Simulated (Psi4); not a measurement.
# BHLYP/6-31G(d) (spherical functions) run of Si2NH6Cl (SMILES N[SiH]([SiH3])Cl)

Aim: the vertical singlet–triplet gap of Si2NH6Cl at BHLYP/6-31G* (spherical functions), from 2 runs. 

Program for the calculation: Psi4 1.11.

1 further run of the same task is left out (set aside as unsound or not needed). Runs told in other sessions of the task aren't counted.

## 1. The system as given

Si2NH6Cl: 10 atoms, total charge 0, spin state singlet. As SMILES, `N[SiH]([SiH3])Cl`. Geometry: relaxed at PBE0-D4/def2-TZVP. This is one conformer, not always the lowest.

Bond lengths: N1–Si2 1.706 Å, Si2–Si3 2.336 Å, Si2–Cl4 2.083 Å, N1–H5 1.008 Å, N1–H6 1.008 Å, Si2–H7 1.482 Å, Si3–H8 1.486 Å, Si3–H9 1.489 Å, Si3–H10 1.488 Å. Some angles: N1–Si2–Si3 109.4°, N1–Si2–Cl4 114.5°, Si3–Si2–Cl4 106.1°, N1–Si2–H7 107.1°, Si3–Si2–H7 114.7°, Cl4–Si2–H7 105.1°, Si2–N1–H5 120.5°, Si2–N1–H6 120.3°, Si2–Si3–H8 110.2°, Si2–Si3–H9 108.8°.

## 2. Energy and forces at BHLYP/6-31G(d) (spherical functions)

Input file job.py:

```python
import psi4

psi4.set_memory('2200 MB')
psi4.set_num_threads(1)
psi4.set_output_file('psi4.out', False)

mol = psi4.geometry("""
0 1
N
Si 1 1.705634
Si 2 2.336297 1 109.44772
Cl 2 2.083387 1 114.54272 3 119.01357
H 1 1.007509 2 120.48504 4 71.57863
H 1 1.008073 5 111.11423 2 148.78875
H 2 1.48231 1 107.10852 5 -172.32826
H 3 1.485661 2 110.2115 7 -67.03576
H 3 1.489056 8 109.02836 2 119.35608
H 3 1.487594 8 109.32074 9 118.73318
units angstrom
symmetry c1
no_reorient
no_com
""")

options = {'puream': True, 'e_convergence': 1e-09, 'd_convergence': 1e-08, 'scf_type': 'pk', 'dft_radial_points': 99, 'dft_spherical_points': 590}
psi4.set_options(options)

e_tot, wfn = psi4.gradient('bhhlyp/6-31G*', molecule=mol, return_wfn=True)
print('gradient / Eh bohr^-1')
print(e_tot.np.round(6))
print(f'energy = {wfn.energy():.10f} Eh')
```

Launch:

```bash
$ python job.py
```

psi4.out:

```text
[...]
  Running in c1 symmetry.
[...]
  Nuclear repulsion =  274.285807318419756
[...]
  Multiplicity = 1
[...]
  Nalpha       = 29
  Nbeta        = 29
[...]
    Number of basis functions: 80
[...]
   @RKS iter   1: -1097.36326807744626   -3.93062e-01   7.22946e-03 ADIIS/DIIS
[...]
   @RKS iter  11: -1097.52133375493918    6.82121e-13   2.73018e-09 DIIS
[...]
    Orbital Energies [Eh]
    ---------------------
    Doubly Occupied:
       1A   -102.766446     2A    -67.179630     3A    -67.128791
       4A    -14.802275     5A     -9.860223     6A     -7.509794
       7A     -7.505552     8A     -7.505415     9A     -5.645156
      10A     -5.604872    11A     -3.909409    12A     -3.907578
      13A     -3.906892    14A     -3.867147    15A     -3.867045
      16A     -3.866852    17A     -0.985689    18A     -0.920944
      19A     -0.646741    20A     -0.593336    21A     -0.577093
      22A     -0.485074    23A     -0.445040    24A     -0.413993
      25A     -0.410982    26A     -0.400657    27A     -0.373940
      28A     -0.341462    29A     -0.329958
[...]
  @RKS Final Energy: -1097.52133375493918
   => Energetics <=
    Nuclear Repulsion Energy =            274.2858073184197565
    One-Electron Energy =               -2062.9267455382973822
    Two-Electron Energy =                 731.8971804349440617
    DFT Exchange-Correlation Energy =     -40.7775759700058131
    Empirical Dispersion Energy =           0.0000000000000000
    VV10 Nonlocal Energy =                  0.0000000000000000
    Total Energy =                      -1097.5213337549394055
[...]
 Multipole Moments:
 ------------------------------------------------------------------------------------
     Multipole            Electronic (a.u.)      Nuclear  (a.u.)        Total (a.u.)
 ------------------------------------------------------------------------------------
 L = 1.  Multiply by 2.5417464519 to convert [e a0] to [Debye]
 Dipole X            :          4.2529894           -4.6160973           -0.3631078
 Dipole Y            :          5.6620994           -5.8691864           -0.2070869
 Dipole Z            :          2.2111667           -3.0273021           -0.8161354
 Magnitude           :                                                    0.9169565
[...]
  -Total Gradient:
     Atom            X                  Y                   Z
    ------   -----------------  -----------------  -----------------
       1       -0.001309383542    -0.001083972486     0.005567263052
       2        0.006354506843     0.001418593056    -0.003182194368
       3       -0.000086245346     0.002283981798    -0.000696956196
       4       -0.003237624993    -0.002639066462    -0.001387125738
       5        0.002040804825    -0.001968436027    -0.001247509881
       6       -0.000794120104     0.002648538585    -0.001378612501
       7       -0.003354352286     0.002119918498     0.001335142190
       8        0.000587783201     0.000274557136     0.003605640437
       9        0.002915705870    -0.001478934430    -0.001698192641
      10       -0.003121651127    -0.001573150550    -0.000917843535
[...]
```

On the terminal:

```text
gradient / Eh bohr^-1
[[-1.309e-03 -1.084e-03  5.567e-03]
 [ 6.355e-03  1.419e-03 -3.182e-03]
 [-8.600e-05  2.284e-03 -6.970e-04]
 [-3.238e-03 -2.639e-03 -1.387e-03]
 [ 2.041e-03 -1.968e-03 -1.248e-03]
 [-7.940e-04  2.649e-03 -1.379e-03]
 [-3.354e-03  2.120e-03  1.335e-03]
 [ 5.880e-04  2.750e-04  3.606e-03]
 [ 2.916e-03 -1.479e-03 -1.698e-03]
 [-3.122e-03 -1.573e-03 -9.180e-04]]
energy = -1097.5213337549 Eh
```

Run time: 13 s. Hardware: 1 thread of AMD EPYC 9R45 (Zen 5), shared host; peak memory 1.3 GiB.

## 3. The triplet at the same level

Input file calc.py:

```python
import psi4

psi4.set_memory('2200 MB')
psi4.set_num_threads(1)
psi4.core.set_output_file('run.log', False)

m = psi4.geometry("""
0 3
N     -0.500400     1.640400    -0.476600
Si    -0.088700     0.024400    -0.834700
Si     0.678000    -1.030800     1.103600
Cl    -1.669600    -1.135800    -1.538400
H     -1.066800     1.857300     0.327900
H     -0.657600     2.302300    -1.220500
H      0.889100     0.060000    -1.948200
H      0.872200    -2.482600     0.855100
H     -0.336100    -0.853800     2.179500
H      1.962900    -0.432600     1.555400
symmetry c1
no_reorient
no_com
""")

psi4.set_options({
    'basis': '6-31G*',
    'reference': 'uks',
    'puream': True,
    'e_convergence': 1e-09,
    'd_convergence': 1e-08,
    'scf_type': 'pk',
    'dft_radial_points': 99,
    'dft_spherical_points': 590,
    'maxiter': 100,
})

energy_value, wavefunction = psi4.gradient('bhhlyp', return_wfn=True)
psi4.oeprop(wavefunction, 'DIPOLE', 'MAYER_INDICES', 'WIBERG_LOWDIN_INDICES')
print('gradient / Eh bohr^-1')
print(energy_value.np.round(6))
print(f'energy = {wavefunction.energy():.10f} Eh')
```

Launch:

```bash
$ python calc.py
```

run.log, cut to the lines that bear on the results:

```text
[...]
  Running in c1 symmetry.
[...]
  Nuclear repulsion =  274.285791659090762
[...]
  Multiplicity = 3
[...]
  Nalpha       = 30
  Nbeta        = 28
[...]
    Number of basis functions: 80
[...]
   @UKS iter   1: -1097.08172527898637   -1.11520e-01   7.72214e-03 ADIIS/DIIS
[...]
   @UKS iter  28: -1097.27664494353075   -2.11458e-11   3.80655e-09 DIIS
[...]
   @S^2 Observed:                2.006697885E+00
[...]
  @UKS Final Energy: -1097.27664494353075
   => Energetics <=
    Nuclear Repulsion Energy =            274.2857916590907621
    One-Electron Energy =               -2061.4481755750084631
    Two-Electron Energy =                 730.6203754115651918
    DFT Exchange-Correlation Energy =     -40.7346364391784022
    Empirical Dispersion Energy =           0.0000000000000000
    VV10 Nonlocal Energy =                  0.0000000000000000
    Total Energy =                      -1097.2766449435307550
  UHF NO Occupations:
  HONO-2 :   28  A 1.9988349
  HONO-1 :   29  A 1.0000000
[...]
  -Total Gradient:
     Atom            X                  Y                   Z
    ------   -----------------  -----------------  -----------------
       1        0.003467045535     0.000075274474    -0.007816173366
       2       -0.003496954581    -0.001700362655     0.020810719195
       3       -0.007576328225     0.004720442802    -0.010595919010
       4       -0.005484152193     0.005111531898    -0.007360353639
       5        0.001414558495     0.003465549006     0.001127829552
       6       -0.010073130109    -0.006471659940     0.005352574942
       7        0.004975636087    -0.007969579098     0.006369200960
       8        0.008949443542     0.001626006128    -0.000219230073
       9        0.001630005846     0.008191888789    -0.014090828987
      10        0.006197428182    -0.007047651618     0.006419867237
[...]
 Multipole Moments:
[...]
```

The script printed:

```text
gradient / Eh bohr^-1
[[ 3.4670e-03  7.5000e-05 -7.8160e-03]
 [-3.4970e-03 -1.7000e-03  2.0811e-02]
 [-7.5760e-03  4.7200e-03 -1.0596e-02]
 [-5.4840e-03  5.1120e-03 -7.3600e-03]
 [ 1.4150e-03  3.4660e-03  1.1280e-03]
 [-1.0073e-02 -6.4720e-03  5.3530e-03]
 [ 4.9760e-03 -7.9700e-03  6.3690e-03]
 [ 8.9490e-03  1.6260e-03 -2.1900e-04]
 [ 1.6300e-03  8.1920e-03 -1.4091e-02]
 [ 6.1970e-03 -7.0480e-03  6.4200e-03]]
energy = -1097.2766449435 Eh
```

It took 35 s on 1 thread of AMD EPYC 9R45 (Zen 5), shared host; peak memory 1.3 GiB.

## 4. Outcome

At BHLYP/6-31G* (spherical functions):

| quantity | value |
| --- | --- |
| singlet: total energy | -1097.52133 Eh |
| singlet: dipole moment | 2.33 D |
| singlet: HOMO energy | -8.98 eV |
| singlet: LUMO energy | 1.08 eV |
| singlet: HOMO–LUMO gap | 10.06 eV |
| singlet: largest force on an atom | 0.373 eV/Å |
| triplet: total energy | -1097.27664 Eh |
| triplet: dipole moment | 1.91 D |
| triplet: HOMO energy (highest over α and β) | -2.47 eV |
| triplet: ⟨S²⟩ | 2.007 |
| triplet: largest force on an atom | 1.089 eV/Å |
| vertical energy of the triplet above the singlet | 6.658 eV |

At this shape the triplet lies 6.66 eV (154 kcal/mol) above the singlet. The largest force (singlet) is 0.37 eV/Å: the shape isn't a stationary point for this species at this level.
